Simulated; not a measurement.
**PaBr2 (CdI2 type): the equilibrium volume**

At what volume is PaBr2 (CdI2 type) free of pressure? The cell was built by placing the elements on the sites of a structure type; the runs don't test whether it is the stable form.

Program: an electronic-structure code. Level of theory: DFT PBE, scalar-relativistic, plane waves, PAW. These are calculated values, not measurements.

6 further runs of the same task are left out: 4 that didn't finish, 2 set aside as unsound or not needed.

## Step 1: The system as given

Symmetry: P-3m1, No. 164, trigonal system. The conventional cell has a = 4.613 Å, b = 4.613 Å, c = 7.442 Å, α = 90.00°, β = 90.00°, γ = 120.00°. Pa (site symmetry -3m) is surrounded by 6 Br at 3.26 Å. Br (site symmetry 3m) is surrounded by 3 Pa at 3.26 Å.

As a file:

```cif
data_structure
_symmetry_space_group_name_H-M 'P-3m1'
_symmetry_Int_Tables_number 164
_cell_length_a 4.6130
_cell_length_b 4.6130
_cell_length_c 7.4417
_cell_angle_alpha 90.000
_cell_angle_beta 90.000
_cell_angle_gamma 120.000
_cell_volume 137.14
loop_
_atom_site_label
_atom_site_type_symbol
_atom_site_symmetry_multiplicity
_atom_site_Wyckoff_symbol
_atom_site_fract_x
_atom_site_fract_y
_atom_site_fract_z
_atom_site_occupancy
Pa1 Pa 1 a 0.00000 0.00000 0.00000 1
Br1 Br 2 d 0.33333 0.66667 0.25200 1
```

Starting moments: Pa 2.00 μB.

## Step 2: At the starting volume (PBE, 6×6×4 mesh)

input.yaml

```yaml
crystal:
  lattice:
    - [4.6129888705, 0.0, 0.0]
    - [-2.3064944353, 3.9949655493, 0.0]
    - [0.0, 0.0, 7.441708461]
  atoms:
    - { symbol: Pa, position: [0.0, 0.0, 0.0], spin: 2.0 }
    - { symbol: Br, position: [0.3333333333, 0.6666666667, 0.252] }
    - { symbol: Br, position: [0.6666666667, 0.3333333333, 0.748] }
basis:
  ecutwfc: 420
  ecutrho_ratio: 4
kpoints:
  mp_grid: { grid: [6, 6, 4] }
hamiltonian:
  xc: pbe
scf:
  occupations: { method: gaussian, width: 0.05 }
output:
  forces: true
  stress: true
  eigenvalues: true
  populations: true
magnetization:
  spin_polarized: true
```

On the command line:

```bash
$ dft run input.yaml --threads 2 --pin off --max-ram 3072MiB --backend cpu --events-out ev --progress --plain --runs-dir out
```

Standard output:

```text
Warning: RAYON_NUM_THREADS=2 ignored (pool sized by the plan → 2); use --threads N
Pa: projections on atomic orbitals take those of the free atom [Xe 4f14 5d10] 5f2 6s2 6p6 6d1 7s2, of charge +0.00 (hamiltonian.pseudopotentials.projection_atoms); the dataset's partial waves leave at most 6.5e-5 of an orbital's norm unspanned inside its sphere
band count auto-derived: 23 (N_el = 27.0; filled up to band 14; 19 by the electrons, moments and atoms)
Engine: dft, x86_64-unknown-linux-gnu
Pseudopotentials: kind: paw
Pseudopotential: Pa, paw, valence charge 13, recommended cutoff 420 eV (normal), Pa.paw
Pseudopotential: Br, paw, valence charge 7, recommended cutoff 420 eV (normal), Br.paw
Functional definition: PBE
  parameter kappa = 0.804
  parameter beta = 0.06672455060314922
  exchange = pbe_x(kappa = kappa, mu = beta*pi^2/3)
  correlation = pbe_c(beta = beta)
Crystal: 3 atoms, lattice volume = 137.141 Å³
Basis set: ecut = 420 eV, 2719 PW (Γ), exchange–correlation on 64×64×100 points (8 copies of the dense FFT grid, shifted against one another)
Bands: 23, of which v1, the nominal top of the filled ones, is band 14 counted from 1 (13 counted from 0)
Symmetry: 12 space group operations
Space group: P-3m1 (ITA 164), of the structure as read, at distance tolerance 5.2e-5 Å
Magnetic group: BNS 164.85 (UNI 1315), of the structure as read, at distance tolerance 5.2e-5 Å
k-points: 24 of 144
Non-local potential: Pa, projectors of the file, l = 0: 3, l = 1: 2, l = 2: 2, l = 3: 3
Non-local potential: Br, projectors of the file, l = 0: 2, l = 1: 2, l = 2: 2
PAW form: soft (Blöchl's): semilocal exchange-correlation on the pseudo side does not see the compensation charge
PAW one-centre angular grid: Pa, 590 points (default); XC on 64 Gauss nodes
PAW one-centre angular grid: Br, 110 points (default); XC on 64 Gauss nodes
Initial density: superposition of atomic densities (chi_scale 0.1, normalization cell, long waves kept (reshape's long-wave potential 0.13 eV rms))
Starting moments: Σ|m| = 2 μB on 1 of 3 sites
Initial wavefunctions: pseudopotential atomic-orbital guess
Functional: x = pbe(κ = 0.804, μ = 0.2195149727645171), c = pbe(β = 0.06672455060314922)
SCF iter   1: F=—  HF=-19216.883871 eV  |F-HF|=—  |Δ(HF+E_count)|=         —  Δρ=2.89e-2 (↑2.89e-2 ↓1.79e-2)  dr2=1.09e1  dr2_m=9.18e-2  M=2.496 μB ∫|m|=2.619 μB  β_m=0.30  ethr=3.10e-3  ⟨swp⟩=6.1  Hψ=4912  notcnv=0
Mixer restart at iter 1: flushing history
preconditioner: auto → Resta (q_TF=auto, 2.081 Å⁻¹)  ε∞=12.4  [insulator: Δε(μ)=0.079 eV  Ē_g=3.637 eV  σ=0.050 eV  W_gap=0.71  n_scr=22 (ndim 8)  ℏωp=12.3 eV  f_vac=0.114  D(μ)=5.54/eV (n_scr^D=36)  ε∞_Penn≈12.4]
spin=Collinear: Resta preconditioning applied to the charge; magnetization (m = ρ↑ − ρ↓) channel mixes plain (no charge-response kernel on spin).
SCF iter   2: F=—  HF=-19216.053318 eV  |F-HF|=—  |Δ(HF+E_count)|=   8.31e-1  Δρ=1.91e-2 (↑1.91e-2 ↓9.24e-3)  dr2=3.97e0  dr2_m=6.35e-2  M=2.644 μB ∫|m|=2.740 μB  β_m=0.51  ethr=3.10e-3  ⟨swp⟩=3.0  Hψ=2435  notcnv=0  defer=110
preconditioner: auto → Kerker (q_TF=auto, 2.081 Å⁻¹)  [metal: Δε(μ)=0.008 eV  Ē_g=4.185 eV  σ=0.050 eV  W_gap=0.09  n_scr=22 (ndim 8)  ℏωp=12.3 eV  f_vac=0.097  D(μ)=5.70/eV (n_scr^D=42)]
spin=Collinear: Kerker preconditioning applied to the charge; magnetization (m = ρ↑ − ρ↓) channel mixes plain (no charge-response kernel on spin).
SCF iter   3: F=—  HF=-19215.946992 eV  |F-HF|=—  |Δ(HF+E_count)|=   1.06e-1  Δρ=7.63e-3 (↑7.63e-3 ↓2.98e-3)  dr2=4.93e-1  dr2_m=1.42e-2  M=2.970 μB ∫|m|=3.044 μB  β_m=0.76  ethr=3.10e-3  ⟨swp⟩=3.0  Hψ=2500  notcnv=0  defer=126
SCF iter   4: F=—  HF=-19216.011120 eV  |F-HF|=—  |Δ(HF+E_count)|=   6.41e-2  Δρ=2.47e-3 (↑2.47e-3 ↓2.35e-3)  dr2=4.24e-2  dr2_m=3.43e-3  M=3.000 μB ∫|m|=3.103 μB  β_m=0.88  ethr=1.83e-3  ⟨swp⟩=3.5  Hψ=2640  notcnv=0  defer=122
SCF iter   5: F=—  HF=-19216.020338 eV  |F-HF|=—  |Δ(HF+E_count)|=   9.22e-3  Δρ=9.72e-4 (↑9.72e-4 ↓6.61e-4)  dr2=1.28e-2  dr2_m=2.88e-4  M=2.999 μB ∫|m|=3.097 μB  β_m=0.94  ethr=1.57e-4  ⟨swp⟩=3.1  Hψ=2262  notcnv=0  defer=115
SCF iter   6: F=—  HF=-19216.024366 eV  |F-HF|=—  |Δ(HF+E_count)|=   4.03e-3  Δρ=3.62e-4 (↑3.62e-4 ↓3.04e-4)  dr2=2.20e-3  dr2_m=2.41e-5  M=2.999 μB ∫|m|=3.097 μB  β_m=0.97  ethr=4.72e-5  ⟨swp⟩=2.1  Hψ=1896  notcnv=0  defer=115
SCF iter   7: F=—  HF=-19216.026651 eV  |F-HF|=—  |Δ(HF+E_count)|=   2.28e-3  Δρ=1.53e-4 (↑1.53e-4 ↓1.20e-4)  dr2=3.70e-4  dr2_m=5.40e-6  M=2.999 μB ∫|m|=3.096 μB  β_m=0.98  ethr=8.14e-6  ⟨swp⟩=2.0  Hψ=1560  notcnv=0  defer=115
SCF iter   8: F=—  HF=-19216.026994 eV  |F-HF|=—  |Δ(HF+E_count)|=   3.43e-4  Δρ=9.79e-5 (↑9.79e-5 ↓4.32e-5)  dr2=3.30e-5  dr2_m=2.92e-6  M=2.999 μB ∫|m|=3.096 μB  β_m=0.99  ethr=1.37e-6  ⟨swp⟩=2.0  Hψ=1449  notcnv=0  defer=115
SCF iter   9: F=—  HF=-19216.027068 eV  |F-HF|=—  |Δ(HF+E_count)|=   7.49e-5  Δρ=3.34e-5 (↑3.34e-5 ↓1.24e-5)  dr2=3.30e-6  dr2_m=3.10e-7  M=2.999 μB ∫|m|=3.096 μB  β_m=1.00  ethr=1.22e-7  ⟨swp⟩=2.1  Hψ=1789  notcnv=0  defer=115
SCF iter  10: F=—  HF=-19216.027076 eV  |F-HF|=—  |Δ(HF+E_count)|=   7.70e-6  Δρ=8.10e-6 (↑8.10e-6 ↓5.45e-6)  dr2=4.05e-7  dr2_m=2.75e-8  M=2.999 μB ∫|m|=3.096 μB  β_m=1.00  ethr=1.22e-8  ⟨swp⟩=2.0  Hψ=1765  notcnv=0  defer=115
SCF iter  11: F=—  HF=-19216.027076 eV  |F-HF|=—  |Δ(HF+E_count)|=   2.27e-7  Δρ=3.11e-6 (↑3.11e-6 ↓1.54e-6)  dr2=2.34e-8  dr2_m=3.13e-9  M=2.999 μB ∫|m|=3.096 μB  β_m=1.00  ethr=1.50e-9  ⟨swp⟩=2.2  Hψ=1718  notcnv=0  defer=115
iter 12 did not close the SCF: its close was put off for a magnetic moment that had not settled (scf_convergence_deferred on its scf_iter line)
SCF iter  12: F=-19216.027076 eV  HF=-19216.027076 eV  |F-HF|=3.88e-8  |Δ(HF+E_count)|=   9.72e-8  Δρ=5.19e-6 (↑5.19e-6 ↓4.92e-7)  dr2=6.05e-8  dr2_m=8.29e-9  M=2.999 μB ∫|m|=3.096 μB  β_m=1.00  ethr=8.68e-11  ⟨swp⟩=9.0  Hψ=5461  notcnv=0
SCF iter  13: F=-19216.027076 eV  HF=-19216.027076 eV  |F-HF|=8.19e-10  |Δ(HF+E_count)|=  6.98e-10  Δρ=4.60e-7 (↑4.60e-7 ↓1.91e-7)  dr2=5.42e-10  dr2_m=6.33e-11  M=2.999 μB ∫|m|=3.096 μB  ethr=8.68e-11  ⟨swp⟩=1.6  Hψ=3070  notcnv=0
SCF 1 converged in 13 iterations: F = -19216.027076 eV  dr2 = 5.42e-10
SCF converged after 13 iterations
Magnetization: 2.9987 μB (14.9993 up, 12.0007 down)
Absolute magnetization: 3.0959 μB (∫|ρ↑−ρ↓|, with the PAW one-centre terms)
Spin contamination: 0.0100 ħ² per cell (⟨S²⟩ above its minimum at these occupations)
Per-site moments (μB) at R_I (Å): [(2.107597555758255, 1.3436367824301925), (0.006715499981117006, 1.3436367824301927), (0.006715499981116878, 1.3436367824301925)]
Free energy (F): -19216.027076 eV
Harris-Foulkes:  -19216.027076 eV  (|F-HF|=8.19e-10)
Internal energy: -19216.025985 eV  (E = F + TS)
E sigma→0 (E₀):  -19216.026531 eV
Entropy (-TS):   -0.001091 eV (-0.364 meV/atom)
Fermi energy:    5.531333 eV
--- Per-component energies (eV) ---
  E_band       = -176.608387
  E_kinetic    = 503.383734
  E_local      = -1542.736784  (includes V_loc(G=0)·N_el)
  E_nonlocal   = 352.031964
  E_hartree    = 511.659886
  E_xc         = -752.461557
  E_vxc        = -370.512145  (∫ρ·V_xc dr)
  E_paw        = -16967.776780  (= ΣΔE_a)
  E_vpaw       = -142.095067  (= ΣTr[D̂ρ^β])
  E_aug_tail   = 0.000004  (compensation charges beyond the density's cutoff)
  E_ewald      = -1320.126454
  E_smearing   = -0.001091  (= −TS)
  E_closure    = -0.000000  (closes the sum)
  Σ components = -19216.027076   (vs F -19216.027076, Δ=0.00e0)
--- Forces (eV/Å), atoms counted from 1 ---
  atom   1  Pa     0.00000000     0.00000000     0.00000000
  atom   2  Br    -0.00000000    -0.00000000    -0.79257314
  atom   3  Br     0.00000000     0.00000000     0.79257314
  max |Σ_I F_I| component: 1.11e-16 eV/Å
--- Stress (GPa, compression-positive) ---
       -7.723205       0.000000      -0.000000
        0.000000      -7.723205       0.000000
        0.000000       0.000000      -3.506223
  P = ⅓ Tr σ = -6.3175 GPa (-63.175 kbar)
--- Band table (eV; the first three rows and the last of 48) ---
  k-point 0 ↑: bands = ["-37.4682", "-14.4321", "-14.1712", "-14.1712", "-11.1157", "-10.8079", "-0.3349", "0.5893", "0.5893", "1.1651", "1.1651", "1.2601", "4.9357", "5.4356", "5.5778", "5.5778", "5.6564", "5.6752", "5.7315", "5.7315", "5.9553", "5.9553", "6.2080"]
  k-point 1 ↑: bands = ["-37.4682", "-14.4326", "-14.1712", "-14.1712", "-11.0977", "-10.8265", "-0.2283", "0.6047", "0.6047", "1.0432", "1.1437", "1.1437", "5.2685", "5.4391", "5.5748", "5.5748", "5.6564", "5.6714", "5.7221", "5.7221", "5.9548", "5.9548", "6.2099"]
  k-point 2 ↑: bands = ["-37.4682", "-14.4331", "-14.1712", "-14.1712", "-11.0768", "-10.8479", "-0.0830", "0.6213", "0.6213", "0.7995", "1.1211", "1.1211", "5.4409", "5.5720", "5.5720", "5.5997", "5.6565", "5.7127", "5.7127", "5.7495", "5.9544", "5.9544", "6.1983"]
  k-point 23 ↓: bands = ["-36.3332", "-13.2708", "-13.2708", "-13.2405", "-10.8616", "-10.8616", "0.3392", "0.5022", "0.5022", "0.8623", "0.8722", "0.8722", "6.4231", "6.4231", "6.5624", "6.6140", "6.6303", "6.6303", "6.8348", "7.5813", "7.5813", "7.7307", "8.7111"]
--- Löwdin populations: 3 sites ---
  site symbol       q [e]    m [muB]
     0     Pa     12.6293     3.0062
     1     Br      7.1403    -0.0262
     2     Br      7.1403    -0.0262
  spilling = 0.003335 (of n_electrons = 27.000000)
```

Wall time 6 s (2 threads of Intel Xeon Platinum 8488C (Sapphire Rapids), shared host); peak memory 0.52 GiB.

Result: volume 45.714 Å³/atom, pressure -6.32 GPa, no gap, moments in the atoms' spheres Pa 2.11 μB.

(Continued in part 2 of 3.)
